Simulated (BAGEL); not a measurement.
**CH3Cu (SMILES [CH3][Cu]) at RI-MP2/def2-SVPD (density fitting with qzvpp-jkfit)**

Aim: the energy change on altering one bond length of CH3Cu at RI-MP2/def2-SVPD (density fitting with qzvpp-jkfit), from 2 runs. 

Program for the calculation: BAGEL 1.2.2.

12 further runs of the same task are left out: 8 that didn't finish, 4 set aside as unsound or not needed. Runs told in other sessions of the task aren't counted.

**1. Starting point**

CH3Cu: 5 atoms, total charge 0, spin state singlet. SMILES: `[CH3][Cu]`. The coordinates come from a PBE0-D4/def2-TZVP relaxation.

Bond lengths: C1–Cu2 1.901 Å, C1–H3 1.091 Å, C1–H4 1.091 Å, C1–H5 1.091 Å. Angles: Cu2–C1–H3 108.7°, Cu2–C1–H4 108.7°, Cu2–C1–H5 108.7°, H3–C1–H4 110.2°, H3–C1–H5 110.2°, H4–C1–H5 110.2°.

**2. A single-point energy at RI-MP2/def2-SVPD (density fitting with qzvpp-jkfit)**

File input.json:

```json
{ "bagel": [

{
  "title": "molecule",
  "basis": "def2-svpd.json",
  "df_basis": "qzvpp-jkfit",
  "angstrom": true,
  "geometry": [
    { "atom": "C", "xyz": [   -0.150500,   -0.011200,   -0.063800 ] },
    { "atom": "Cu", "xyz": [    1.645400,   -0.050900,    0.557400 ] },
    { "atom": "H", "xyz": [   -0.698700,   -0.835400,    0.396000 ] },
    { "atom": "H", "xyz": [   -0.148200,   -0.119400,   -1.149800 ] },
    { "atom": "H", "xyz": [   -0.598100,    0.943200,    0.218900 ] }
  ]
},
{ "title": "hf" },
{ "title": "mp2", "ncore": 6 }

]}
```

The basis set def2-SVPD is read from a file made from the Basis Set Exchange's data (not shown).

Started as:

```console
$ BAGEL_NUM_THREADS=1 BAGEL input.json > input.out
```

Log:

```text
* using 1 threads per process

  ===============================================================
  ===============================================================

  *** Geometry ***

  { "atom" : "C", "xyz" : [     -0.284404,     -0.021165,     -0.120565 ] },
  { "atom" : "Cu", "xyz" : [      3.109355,     -0.096187,      1.053333 ] },
  { "atom" : "H", "xyz" : [     -1.320352,     -1.578677,      0.748332 ] },
  { "atom" : "H", "xyz" : [     -0.280057,     -0.225633,     -2.172807 ] },
  { "atom" : "H", "xyz" : [     -1.130245,      1.782390,      0.413661 ] },

  Number of auxiliary basis functions:      393

  Since a DF basis is specified, we compute 2- and 3-index integrals:
    o Being stored without compression. Storage requirement is 0.019 GB

  Number of basis functions:       78
  Number of electrons      :       38

    * METHOD: MOLECULE                             0.12

  *** RHF ***

  === Nuclear Repulsion ===
    76.6427784355

      * DIIS with orbital gradients will be used.

  === RHF iteration (def2-svpd.json) ===
      0      -1677.76249428          0.03184229           0.03
      1      -1676.74415180          0.06482882           0.03
      2      -1678.24298632          0.00427573           0.03
      3      -1678.24903301          0.00190148           0.03
      4      -1678.25020465          0.00046682           0.03
      5      -1678.25038404          0.00018837           0.03
      6      -1678.25042557          0.00008227           0.03
      7      -1678.25043958          0.00002853           0.03
      8      -1678.25044179          0.00001301           0.03
      9      -1678.25044220          0.00000831           0.03
     10      -1678.25044234          0.00000241           0.03
     11      -1678.25044235          0.00000093           0.03
     12      -1678.25044235          0.00000030           0.03
     13      -1678.25044235          0.00000010           0.03
     14      -1678.25044235          0.00000005           0.03
     15      -1678.25044235          0.00000001           0.03
    * SCF iteration converged.

    * Permanent dipole moment:
           (   -1.420357,     0.031380,    -0.491309) a.u.

    * METHOD: HF                                   0.54

  *** RHF ***

  === Nuclear Repulsion ===
    76.6427784355

      * DIIS with orbital gradients will be used.

  === RHF iteration (def2-svpd.json) ===
      0      -1678.25044235          0.00000001           0.03
    * SCF iteration converged.

    * Permanent dipole moment:
           (   -1.420357,     0.031380,    -0.491309) a.u.

  === DF-MP2 calculation ===

    * freezing 6 orbitals
    * 3-index integral transformation done
    * assembly done

      MP2 correlation energy:   -0.5691470273      0.02

      MP2 total energy:       -1678.8195893812

    * METHOD: MP2                                  0.08

  ===============================================================
```

It took 0.89 s on 1 thread of Arm Neoverse V2, shared host.

**3. The distorted shape at the same level**

File mp2.json:

```json
{ "bagel" : [

{
  "title" : "molecule",
  "basis" : "def2-svpd.json",
  "df_basis" : "qzvpp-jkfit",
  "angstrom" : true,
  "geometry" : [
    { "atom" : "C", "xyz" : [      -0.419863,      -0.005245,      -0.156972 ] },
    { "atom" : "Cu", "xyz" : [       1.645400,      -0.050900,       0.557400 ] },
    { "atom" : "H", "xyz" : [      -0.968063,      -0.829445,       0.302828 ] },
    { "atom" : "H", "xyz" : [      -0.417563,      -0.113445,      -1.242972 ] },
    { "atom" : "H", "xyz" : [      -0.867463,       0.949155,       0.125728 ] }
  ]
},

{ "title" : "hf" },

{ "title" : "mp2", "ncore" : 6 }

]}
```

The basis set def2-SVPD is read from a file made from the Basis Set Exchange's data (not shown).

Started as:

```console
$ BAGEL_NUM_THREADS=1 BAGEL mp2.json > mp2.out
```

Log:

```text
* using 1 threads per process

  ===============================================================
  ===============================================================

  *** Geometry ***

  { "atom" : "C", "xyz" : [     -0.793426,     -0.009912,     -0.296634 ] },
  { "atom" : "Cu", "xyz" : [      3.109355,     -0.096187,      1.053333 ] },
  { "atom" : "H", "xyz" : [     -1.829374,     -1.567424,      0.572262 ] },
  { "atom" : "H", "xyz" : [     -0.789080,     -0.214380,     -2.348877 ] },
  { "atom" : "H", "xyz" : [     -1.639267,      1.793643,      0.237591 ] },

  Number of auxiliary basis functions:      393

  Since a DF basis is specified, we compute 2- and 3-index integrals:
    o Being stored without compression. Storage requirement is 0.019 GB

  Number of basis functions:       78
  Number of electrons      :       38

    * METHOD: MOLECULE                             0.11

  *** RHF ***

  === Nuclear Repulsion ===
    68.5489020757

      * DIIS with orbital gradients will be used.

  === RHF iteration (def2-svpd.json) ===
      0      -1677.77369771          0.03054056           0.02
      1      -1677.08674419          0.05522622           0.03
      2      -1678.24060340          0.00397398           0.03
      3      -1678.24652995          0.00187992           0.03
      4      -1678.24785891          0.00049284           0.03
      5      -1678.24813437          0.00023273           0.03
      6      -1678.24822583          0.00009478           0.03
      7      -1678.24825079          0.00002846           0.03
      8      -1678.24825326          0.00001464           0.03
      9      -1678.24825372          0.00000825           0.03
     10      -1678.24825387          0.00000206           0.03
     11      -1678.24825388          0.00000066           0.03
     12      -1678.24825388          0.00000021           0.03
     13      -1678.24825388          0.00000010           0.03
     14      -1678.24825388          0.00000006           0.03
     15      -1678.24825388          0.00000002           0.03
     16      -1678.24825388          0.00000001           0.03
     17      -1678.24825388          0.00000001           0.03
    * SCF iteration converged.

    * Permanent dipole moment:
           (   -1.611935,     0.035616,    -0.557574) a.u.

    * METHOD: HF                                   0.58

  *** RHF ***

  === Nuclear Repulsion ===
    68.5489020757

      * DIIS with orbital gradients will be used.

  === RHF iteration (def2-svpd.json) ===
      0      -1678.24825388          0.00000000           0.02
    * SCF iteration converged.

    * Permanent dipole moment:
           (   -1.611935,     0.035616,    -0.557574) a.u.

  === DF-MP2 calculation ===

    * freezing 6 orbitals
    * 3-index integral transformation done
    * assembly done

      MP2 correlation energy:   -0.5568693585      0.02

      MP2 total energy:       -1678.8051232355

    * METHOD: MP2                                  0.08

  ===============================================================
```

Wall time 0.9 s (1 thread of Arm Neoverse V2, shared host).

**4. Results**

Level: RI-MP2/def2-SVPD (density fitting with qzvpp-jkfit), 6 core orbitals frozen.

```
                                                          quantity           value
                                         first shape: total energy  -1678.81959 Eh
          first shape: correlation energy (6 core orbitals frozen)      -569.1 mEh
                                     distorted shape: total energy  -1678.80512 Eh
      distorted shape: correlation energy (6 core orbitals frozen)      -556.9 mEh
energy change with the C1–Cu2 bond stretched from 1.901 to 2.186 Å        0.394 eV
```

**Reading.** With the C1–Cu2 bond stretched from 1.901 to 2.186 Å the energy rises by 0.39 eV (9.1 kcal/mol). The first shape isn't relaxed at this level, so the change isn't measured from a minimum.
